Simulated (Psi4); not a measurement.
# CHBrClF (bromochlorofluoromethane): HSE06/def2-SVPD

Aim: the energy change on altering one bond length of CHBrClF (bromochlorofluoromethane) at HSE06/def2-SVPD, from 2 runs. 

Program for the calculation: Psi4 1.11.

1 further run of the same task is left out (set aside as unsound or not needed).

### 1 The system as given

CHBrClF has 5 atoms, charge 0, and is taken as a singlet. As SMILES, `FC(Cl)Br`. Geometry: relaxed at PBE0-D4/def2-TZVP.

Bond lengths: F1–C2 1.339 Å, C2–Cl3 1.753 Å, C2–Br4 1.934 Å, C2–H5 1.087 Å. Angles: F1–C2–Cl3 109.8°, F1–C2–Br4 109.3°, Cl3–C2–Br4 111.8°, F1–C2–H5 109.9°, Cl3–C2–H5 108.8°, Br4–C2–H5 107.2°.

### 2 Energy and forces at HSE06/def2-SVPD

chbrclf.in reads:

```
memory 1600 MB

molecule mol {
  0 1
  F
  C 1 1.339072
  Cl 2 1.752885 1 109.79054
  Br 2 1.933982 1 109.30413 3 122.96957
  H 2 1.086956 1 109.92038 3 -119.63361
  symmetry c1
  no_reorient
  no_com
}

set {
  puream true
  e_convergence 1e-09
  d_convergence 1e-08
  scf_type pk
  dft_radial_points 99
  dft_spherical_points 590
}

E, wfn = gradient('hse06/def2-SVPD', return_wfn=True)
```

Started as:

```bash
$ psi4 chbrclf.in chbrclf.out -n 1
```

chbrclf.out (excerpt; [...] marks lines left out):

```text
[...]
  Running in c1 symmetry.
[...]
  Nuclear repulsion =  323.077554641344022
[...]
  Multiplicity = 1
[...]
  Nalpha       = 34
  Nbeta        = 34
[...]
    Number of basis functions: 119
[...]
   @RKS iter   1: -3171.47373290252881   -1.19339e+00   1.14668e-02 ADIIS/DIIS
[...]
   @RKS iter  11: -3171.77235922718364   -3.45608e-11   9.64938e-09 DIIS
[...]
    Orbital Energies [Eh]
    ---------------------
    Doubly Occupied:
       1A   -483.216920     2A   -101.713712     3A    -62.640708
       4A    -56.423006     5A    -56.419210     6A    -56.419156
       7A    -24.820046     8A    -10.428676     9A     -9.555096
      10A     -8.789459    11A     -7.295023    12A     -7.284840
      13A     -7.284627    14A     -6.601624    15A     -6.588247
      16A     -6.588064    17A     -2.684618    18A     -2.680812
      19A     -2.680665    20A     -2.669870    21A     -2.669869
      22A     -1.275832    23A     -0.912816    24A     -0.820789
      25A     -0.684761    26A     -0.580077    27A     -0.539574
      28A     -0.529663    29A     -0.422696    30A     -0.408387
      31A     -0.354503    32A     -0.335242    33A     -0.312245
      34A     -0.305187
[...]
  @RKS Final Energy: -3171.77235922718364
   => Energetics <=
    Nuclear Repulsion Energy =            323.0775546413440225
    One-Electron Energy =               -5050.9801405031430477
    Two-Electron Energy =                1659.2233311365673671
    DFT Exchange-Correlation Energy =    -103.0931045019518422
    Empirical Dispersion Energy =           0.0000000000000000
    VV10 Nonlocal Energy =                  0.0000000000000000
    Total Energy =                      -3171.7723592271836424
[...]
 Multipole Moments:
 ------------------------------------------------------------------------------------
     Multipole            Electronic (a.u.)      Nuclear  (a.u.)        Total (a.u.)
 ------------------------------------------------------------------------------------
 L = 1.  Multiply by 2.5417464519 to convert [e a0] to [Debye]
 Dipole X            :          5.6988904           -6.0506192           -0.3517288
 Dipole Y            :          5.2312566           -5.0267185            0.2045381
 Dipole Z            :          1.6031663           -1.3638505            0.2393157
 Magnitude           :                                                    0.4720392
[...]
  -Total Gradient:
     Atom            X                  Y                   Z
    ------   -----------------  -----------------  -----------------
       1        0.000047573445     0.000042748389     0.000511590518
       2       -0.004613690001    -0.000140672183     0.002532666482
       3        0.000397041096     0.003828349821    -0.001007818906
       4       -0.001053241485    -0.000979643124    -0.000150940088
       5        0.005226660598    -0.002752286247    -0.001875102646
[...]
```

Run time: 34 s. Hardware: 1 thread of Intel Xeon 6975P-C (Granite Rapids), shared host; peak memory 0.92 GiB.

### 3 The distorted shape, same level

chbrclf.json reads:

```json
{
 "schema_name": "qcschema_input",
 "schema_version": 1,
 "molecule": {
  "schema_name": "qcschema_molecule",
  "schema_version": 2,
  "symbols": ["F", "C", "Cl", "Br", "H"],
  "geometry": [-1.08856918, -0.2407341, 2.61414886, -0.10874618, -0.35997582, 0.28411654, 2.43577005, -2.4804375, 0.24462127, -2.72280433, -1.33280683, -2.07747419, 0.76874059, 2.05016387, -0.45825859],
  "molecular_charge": 0,
  "molecular_multiplicity": 1,
  "fix_symmetry": "c1",
  "fix_com": true,
  "fix_orientation": true
 },
 "driver": "gradient",
 "model": {
  "method": "hse06",
  "basis": "def2-SVPD"
 },
 "keywords": {
  "puream": true,
  "e_convergence": 1e-09,
  "d_convergence": 1e-08,
  "scf_type": "pk",
  "dft_radial_points": 99,
  "dft_spherical_points": 590,
  "scf_properties": ["LOWDIN_CHARGES", "DIPOLE", "MULLIKEN_CHARGES"]
 }
}
```

Started as:

```bash
$ psi4 --qcschema chbrclf.json -n 1 --memory 1600MB
```

stdout (excerpt; [...] marks lines left out):

```text
[...]
  Running in c1 symmetry.
[...]
  Nuclear repulsion =  321.138514966220100
[...]
  Multiplicity = 1
[...]
  Nalpha       = 34
  Nbeta        = 34
[...]
    Number of basis functions: 119
[...]
   @RKS iter   1: -3171.42794439867248   -1.25209e+00   1.15426e-02 ADIIS/DIIS
[...]
   @RKS iter  11: -3171.73621468695137   -3.86535e-11   7.08425e-09 DIIS
[...]
  @RKS Final Energy: -3171.73621468695137
   => Energetics <=
    Nuclear Repulsion Energy =            321.1385149662201002
    One-Electron Energy =               -5047.1194783837336217
    Two-Electron Energy =                1657.2651025887646483
    DFT Exchange-Correlation Energy =    -103.0203538582028244
    Empirical Dispersion Energy =           0.0000000000000000
    VV10 Nonlocal Energy =                  0.0000000000000000
    Total Energy =                      -3171.7362146869518256
[...]
 Multipole Moments:
 ------------------------------------------------------------------------------------
     Multipole            Electronic (a.u.)      Nuclear  (a.u.)        Total (a.u.)
 ------------------------------------------------------------------------------------
 L = 1.  Multiply by 2.5417464519 to convert [e a0] to [Debye]
 Dipole X            :         63.7366627          -63.5709198            0.1657429
 Dipole Y            :         91.4459810          -91.0919745            0.3540065
 Dipole Z            :         43.5733169          -43.7792547           -0.2059377
 Magnitude           :                                                    0.4418163
[...]
  -Total Gradient:
     Atom            X                  Y                   Z
    ------   -----------------  -----------------  -----------------
       1       -0.003812290939    -0.002081960437     0.007007988404
       2       -0.024108373001    -0.076258649549     0.021520571458
       3       -0.000629643229    -0.001152236312    -0.000444844619
       4       -0.001062148798    -0.001266787750    -0.001235189014
       5        0.029615671319     0.080758563059    -0.026861358658
[...]
```

The result, in JSON:

```text
{
 "driver": "gradient",
 "model": {
  "method": "hse06",
  "basis": "def2-SVPD"
 },
 "success": true,
 "return_result": [-0.0038122909387358767, -0.00208196043686127, 0.007007988404391763, -0.024108373000730033, -0.07625864954852672, 0.02152057145811813, -0.0006296432285120557, -0.001152236311592933, -0.0004448446192190543, -0.0010621487978643707, -0.0012667877503274305, -0.0012351890144376987, 0.029615671319249817, 0.08075856305873506, -0.026861358657696326],
 "properties": {
  "calcinfo_nbasis": 119,
  "calcinfo_nmo": 119,
  "calcinfo_nalpha": 34,
  "calcinfo_nbeta": 34,
  "calcinfo_natom": 5,
  "nuclear_repulsion_energy": 321.1385149662201,
  "return_energy": -3171.7362146869514,
  "return_gradient": [-0.0038122909387358767, -0.00208196043686127, 0.007007988404391763, -0.024108373000730033, -0.07625864954852672, 0.02152057145811813, -0.0006296432285120557, -0.001152236311592933, -0.0004448446192190543, -0.0010621487978643707, -0.0012667877503274305, -0.0012351890144376987, 0.029615671319249817, 0.08075856305873506, -0.026861358657696326],
  "scf_one_electron_energy": -5047.119478383734,
  "scf_two_electron_energy": 1657.2651025887646,
  "scf_xc_energy": -103.02035385820282,
  "scf_dipole_moment": [0.16574291899298288, 0.354006508853729, -0.2059377335648307],
  "scf_total_energy": -3171.7362146869514,
  "scf_total_gradient": [-0.0038122909387358767, -0.00208196043686127, 0.007007988404391763, -0.024108373000730033, -0.07625864954852672, 0.02152057145811813, -0.0006296432285120557, -0.001152236311592933, -0.0004448446192190543, -0.0010621487978643707, -0.0012667877503274305, -0.0012351890144376987, 0.029615671319249817, 0.08075856305873506, -0.026861358657696326],
  "scf_iterations": 11
 }
}
```

It took 35 s on 1 thread of Intel Xeon 6975P-C (Granite Rapids), shared host; peak memory 0.92 GiB.

### 4 Results

At HSE06/def2-SVPD:

| quantity | value |
| --- | --- |
| first shape: total energy | -3171.77236 Eh |
| first shape: dipole moment | 1.20 D |
| first shape: HOMO energy | -8.30 eV |
| first shape: LUMO energy | -1.55 eV |
| first shape: HOMO–LUMO gap | 6.75 eV |
| first shape: largest force on an atom | 0.319 eV/Å |
| distorted shape: total energy | -3171.73621 Eh |
| distorted shape: dipole moment | 1.12 D |
| distorted shape: HOMO energy | -8.28 eV |
| distorted shape: LUMO energy | -1.77 eV |
| distorted shape: HOMO–LUMO gap | 6.51 eV |
| distorted shape: largest force on an atom | 4.634 eV/Å |
| energy change with the C2–H5 bond stretched from 1.087 to 1.413 Å | 0.984 eV |

**Reading.** With the C2–H5 bond stretched from 1.087 to 1.413 Å the energy rises by 0.98 eV (22.7 kcal/mol). The first shape isn't relaxed at this level, so the change isn't measured from a minimum. The largest force (first shape) is 0.32 eV/Å: the shape isn't a stationary point for this species at this level. Mulliken charges (distorted shape) run from -0.33 on F1 to +0.38 on H5; in a basis this large or diffuse they mean little.
